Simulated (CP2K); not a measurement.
# AlCNClOF (SMILES O=C=[N][Al]([F])[Cl]) at BLYP-D3(BJ)/DZVP-MOLOPT-SR-GTH (core potential)

What is the vertical ionisation energy of AlCNClOF at BLYP-D3(BJ)/DZVP-MOLOPT-SR-GTH (core potential)? 

The calculation is run with CP2K 2026.2.

1 further run of the same task is left out (set aside as unsound or not needed). Runs told in other sessions of the task aren't counted.

## 1. The system as given

AlCNClOF: 6 atoms, total charge 0, spin state singlet. SMILES: `O=C=[N][Al]([F])[Cl]`. The shape is that of a PBE0-D4/def2-TZVP optimisation. This is one conformer, not always the lowest.

Bond lengths: O1–C2 1.162 Å, C2–N3 1.197 Å, N3–Al4 1.741 Å, Al4–F5 1.632 Å, Al4–Cl6 2.064 Å. Angles: O1–C2–N3 179.5°, C2–N3–Al4 174.7°, N3–Al4–F5 119.2°, N3–Al4–Cl6 121.4°, F5–Al4–Cl6 119.4°.

## 2. A single-point energy at BLYP-D3(BJ)/DZVP-MOLOPT-SR-GTH (core potential)

File molecule.xyz:

```xyz
6

O     -1.726000    -0.301300     2.353900
C     -1.034500    -0.244700     1.421600
N     -0.321400    -0.196300     0.461800
Al     0.694800     0.033100    -0.933400
F      1.379200    -1.268200    -1.642400
Cl     1.050000     1.913400    -1.707800
```

File job.inp:

```
&GLOBAL
 PROJECT job
 RUN_TYPE ENERGY
 PRINT_LEVEL MEDIUM
&END GLOBAL

&FORCE_EVAL
 METHOD QS
 &DFT
  BASIS_SET_FILE_NAME BASIS_MOLOPT
  POTENTIAL_FILE_NAME GTH_POTENTIALS
  &QS
   METHOD GPW
   EPS_DEFAULT 1.0E-10
  &END QS
  &MGRID
   CUTOFF 400
   REL_CUTOFF 50
   NGRIDS 4
  &END MGRID
  &POISSON
   PERIODIC NONE
   POISSON_SOLVER MULTIPOLE
  &END POISSON
  &SCF
   SCF_GUESS ATOMIC
   EPS_SCF 1.0E-06
   MAX_SCF 150
   ADDED_MOS 10
   &DIAGONALIZATION
    ALGORITHM STANDARD
   &END DIAGONALIZATION
   &MIXING
    METHOD BROYDEN_MIXING
    ALPHA 0.3
    NBUFFER 8
   &END MIXING
  &END SCF
  &XC
   &XC_FUNCTIONAL BLYP
   &END XC_FUNCTIONAL
   &VDW_POTENTIAL
    POTENTIAL_TYPE PAIR_POTENTIAL
    &PAIR_POTENTIAL
     TYPE DFTD3(BJ)
     PARAMETER_FILE_NAME dftd3.dat
     REFERENCE_FUNCTIONAL BLYP
     R_CUTOFF 15
    &END PAIR_POTENTIAL
   &END VDW_POTENTIAL
  &END XC
  &PRINT
   &MOMENTS
    PERIODIC F
    REFERENCE COM
    MAX_MOMENT 1
   &END MOMENTS
   &MO ON
    ENERGIES T
    OCCUPATION_NUMBERS T
    NDIGITS 6
    &EACH
     QS_SCF 0
    &END EACH
    ADD_LAST NUMERIC
   &END MO
   &HIRSHFELD OFF
   &END HIRSHFELD
  &END PRINT
 &END DFT
 &SUBSYS
  &CELL
   ABC 10.1 10.2 11.1
   PERIODIC NONE
  &END CELL
  &TOPOLOGY
   COORD_FILE_NAME molecule.xyz
   COORD_FILE_FORMAT XYZ
   &CENTER_COORDINATES
   &END CENTER_COORDINATES
  &END TOPOLOGY
  &KIND O
   BASIS_SET DZVP-MOLOPT-SR-GTH-q6
   POTENTIAL GTH-BLYP-q6
  &END KIND
  &KIND C
   BASIS_SET DZVP-MOLOPT-SR-GTH-q4
   POTENTIAL GTH-BLYP-q4
  &END KIND
  &KIND N
   BASIS_SET DZVP-MOLOPT-SR-GTH-q5
   POTENTIAL GTH-BLYP-q5
  &END KIND
  &KIND Al
   BASIS_SET DZVP-MOLOPT-SR-GTH-q3
   POTENTIAL GTH-BLYP-q3
  &END KIND
  &KIND F
   BASIS_SET DZVP-MOLOPT-SR-GTH-q7
   POTENTIAL GTH-BLYP-q7
  &END KIND
  &KIND Cl
   BASIS_SET DZVP-MOLOPT-SR-GTH-q7
   POTENTIAL GTH-BLYP-q7
  &END KIND
 &END SUBSYS
&END FORCE_EVAL
```

Started as:

```sh
$ OMP_NUM_THREADS=1 cp2k.psmp -i job.inp -o job.out
```

The program printed:

```text
CP2K| version string:                                       CP2K version 2026.2
[...]
 GLOBAL| Method name                                                        CP2K
[...]
 GLOBAL| Run type                                                         ENERGY
[...]
 DFT| Spin restricted Kohn-Sham (RKS) calculation                            RKS
 DFT| Multiplicity                                                             1
[...]
 DFT| Charge                                                                   0
[...]
 FUNCTIONAL| BECKE88:
 FUNCTIONAL| LYP:
[...]
 QS| Method:                                                                 GPW
[...]
 QS| Density cutoff [a.u.]:                                                200.0
[...]
 QS| Relative density cutoff [a.u.]:                                        25.0
[...]
                             - Atoms:                                          6
[...]
                             - Spherical basis functions:                     78
[...]
 Number of electrons:                                                         32
[...]
     1 NoMix/Diag. 0.30E+00    2.2     1.40117935       -72.6513579512 -7.27E+01
[...]
    27 Broy./Diag. 0.30E+00    3.5     0.00000093       -73.0082283246  1.63E-05
  *** SCF run converged in    27 steps ***
[...]
  Overlap energy of the core charge distribution:               0.00000404341982
  Self energy of the core charge distribution:               -183.99781023764660
  Core Hamiltonian energy:                                     50.70170238447587
  Hartree energy:                                              76.38613849221052
  Exchange-correlation energy:                                -16.08766437658952
  Dispersion energy:                                           -0.01059863047322
  Total energy:                                               -73.00822832460317
[...]
                     Mulliken Population Analysis
 #  Atom  Element  Kind  Atomic population                           Net charge
       1     O        1          6.125756                             -0.125756
       2     C        2          3.532321                              0.467679
       3     N        3          5.540869                             -0.540869
       4     Al       4          2.152471                              0.847529
       5     F        5          7.407496                             -0.407496
       6     Cl       6          7.241087                             -0.241087
 # Total charge                             32.000000                  0.000000
[...]
  Dipole moment [Debye]
    X=  0.2701715E+00 Y=  0.5146396E+00 Z= -0.4452011E+00  Total=      0.7321548
 ENERGY| Total FORCE_EVAL ( QS ) energy [hartree]            -73.008228324603166
[...]
```

Run time: 71 s. Hardware: 1 thread of Intel Xeon 6975P-C (Granite Rapids), shared host; peak memory 1.6 GiB.

## 3. The doublet cation at the same level

molecule.xyz is that of step 2.

File qs.inp:

```
&FORCE_EVAL
  METHOD Quickstep
  &DFT
    BASIS_SET_FILE_NAME BASIS_MOLOPT
    POTENTIAL_FILE_NAME GTH_POTENTIALS
    CHARGE 1
    MULTIPLICITY 2
    UKS T
    &QS
      METHOD GPW
      EPS_DEFAULT 1.0E-10
    &END QS
    &MGRID
      CUTOFF 400
      REL_CUTOFF 50
      NGRIDS 4
    &END MGRID
    &POISSON
      PERIODIC NONE
      POISSON_SOLVER MULTIPOLE
    &END POISSON
    &SCF
      SCF_GUESS ATOMIC
      EPS_SCF 1.0E-06
      MAX_SCF 50
      &OT
        MINIMIZER DIIS
        PRECONDITIONER FULL_ALL
      &END OT
      &OUTER_SCF
        EPS_SCF 1.0E-06
        MAX_SCF 5
      &END OUTER_SCF
    &END SCF
    &XC
      &XC_FUNCTIONAL BLYP
      &END XC_FUNCTIONAL
      &VDW_POTENTIAL
        POTENTIAL_TYPE PAIR_POTENTIAL
        &PAIR_POTENTIAL
          TYPE DFTD3(BJ)
          PARAMETER_FILE_NAME dftd3.dat
          REFERENCE_FUNCTIONAL BLYP
          R_CUTOFF 15
        &END PAIR_POTENTIAL
      &END VDW_POTENTIAL
    &END XC
    &PRINT
      &MOMENTS
        PERIODIC F
        REFERENCE COM
        MAX_MOMENT 1
      &END MOMENTS
      &MO_CUBES
        NLUMO 1
        NHOMO -1
        WRITE_CUBE F
      &END MO_CUBES
      &HIRSHFELD OFF
      &END HIRSHFELD
    &END PRINT
  &END DFT
  &SUBSYS
    &CELL
      ABC 10.1 10.2 11.1
      PERIODIC NONE
    &END CELL
    &TOPOLOGY
      COORD_FILE_NAME molecule.xyz
      COORD_FILE_FORMAT XYZ
      &CENTER_COORDINATES
      &END CENTER_COORDINATES
    &END TOPOLOGY
    &KIND O
      BASIS_SET DZVP-MOLOPT-SR-GTH-q6
      POTENTIAL GTH-BLYP-q6
    &END KIND
    &KIND C
      BASIS_SET DZVP-MOLOPT-SR-GTH-q4
      POTENTIAL GTH-BLYP-q4
    &END KIND
    &KIND N
      BASIS_SET DZVP-MOLOPT-SR-GTH-q5
      POTENTIAL GTH-BLYP-q5
    &END KIND
    &KIND Al
      BASIS_SET DZVP-MOLOPT-SR-GTH-q3
      POTENTIAL GTH-BLYP-q3
    &END KIND
    &KIND F
      BASIS_SET DZVP-MOLOPT-SR-GTH-q7
      POTENTIAL GTH-BLYP-q7
    &END KIND
    &KIND Cl
      BASIS_SET DZVP-MOLOPT-SR-GTH-q7
      POTENTIAL GTH-BLYP-q7
    &END KIND
  &END SUBSYS
&END FORCE_EVAL

&GLOBAL
  PROJECT qs
  RUN_TYPE ENERGY
  PRINT_LEVEL MEDIUM
&END GLOBAL
```

Started as:

```sh
$ OMP_NUM_THREADS=1 cp2k.psmp -i qs.inp -o qs.out
```

The program printed:

```text
CP2K| version string:                                       CP2K version 2026.2
[...]
 GLOBAL| Method name                                                        CP2K
[...]
 GLOBAL| Run type                                                         ENERGY
[...]
 DFT| Spin unrestricted (spin-polarized) Kohn-Sham calculation               UKS
 DFT| Multiplicity                                                             2
[...]
 DFT| Charge                                                                   1
[...]
 FUNCTIONAL| BECKE88:
 FUNCTIONAL| LYP:
[...]
 QS| Method:                                                                 GPW
[...]
 QS| Density cutoff [a.u.]:                                                200.0
[...]
 QS| Relative density cutoff [a.u.]:                                        25.0
[...]
                             - Atoms:                                          6
[...]
                             - Spherical basis functions:                     78
[...]
 Number of electrons:                                                         16
[...]
     1 OT DIIS     0.15E+00    3.1     0.09736895       -69.8092593565 -6.98E+01
[...]
    14 OT DIIS     0.15E+00    3.7     0.00000097       -72.6180746807 -6.14E-10
  *** SCF run converged in    14 steps ***
[...]
  Overlap energy of the core charge distribution:               0.00000404341982
  Self energy of the core charge distribution:               -183.99781023764660
  Core Hamiltonian energy:                                     50.27959018710231
  Hartree energy:                                              76.83536955136303
  Exchange-correlation energy:                                -15.72462959446392
  Dispersion energy:                                           -0.01059863047322
  Total energy:                                               -72.61807468069860
[...]
                     Mulliken Population Analysis
 #  Atom  Element  Kind  Atomic population (alpha,beta) Net charge  Spin moment
       1     O        1         3.103297     2.824042     0.072662     0.279255
       2     C        2         1.680670     1.741844     0.577486    -0.061174
       3     N        3         2.892397     2.493413    -0.385810     0.398984
       4     Al       4         0.982520     1.032066     0.985414    -0.049546
       5     F        5         3.688849     3.625524    -0.314373     0.063325
       6     Cl       6         3.652267     3.283111     0.064622     0.369156
 # Total charge and spin       16.000000    15.000000     1.000000     1.000000
[...]
  Dipole moment [Debye]
    X= -0.1318644E+01 Y=  0.1052575E+01 Z=  0.1587211E+01  Total=      2.3164571
[...]
 HOMO - LUMO gap [eV] :    0.471197
 ENERGY| Total FORCE_EVAL ( QS ) energy [hartree]            -72.618074680698598
[...]
```

It took 4.5 min on 1 thread of Intel Xeon 6975P-C (Granite Rapids), shared host; peak memory 1.2 GiB.

## 4. What came out

Level: BLYP-D3(BJ)/DZVP-MOLOPT-SR-GTH (core potential).

| quantity | value |
| --- | --- |
| singlet AlCNClOF: total energy | -73.00823 Eh |
| singlet AlCNClOF: dipole moment | 0.73 D |
| singlet AlCNClOF: HOMO energy | -7.53 eV |
| singlet AlCNClOF: LUMO energy | -1.73 eV |
| singlet AlCNClOF: HOMO–LUMO gap | 5.81 eV |
| singlet AlCNClOF: dispersion energy | -27.83 kJ/mol |
| doublet cation: total energy | -72.61807 Eh |
| doublet cation: HOMO energy (highest over α and β) | -14.08 eV |
| doublet cation: LUMO energy (lowest over α and β) | -13.61 eV |
| doublet cation: dispersion energy | -27.83 kJ/mol |
| doublet cation: ⟨S²⟩ | 0.756 |
| vertical ionisation energy (to the doublet cation) | 10.617 eV |

In words: Removing an electron at fixed nuclei costs 10.62 eV (245 kcal/mol). −ε(HOMO) before ionisation, 7.53 eV, is 3.08 eV below this ionisation energy.
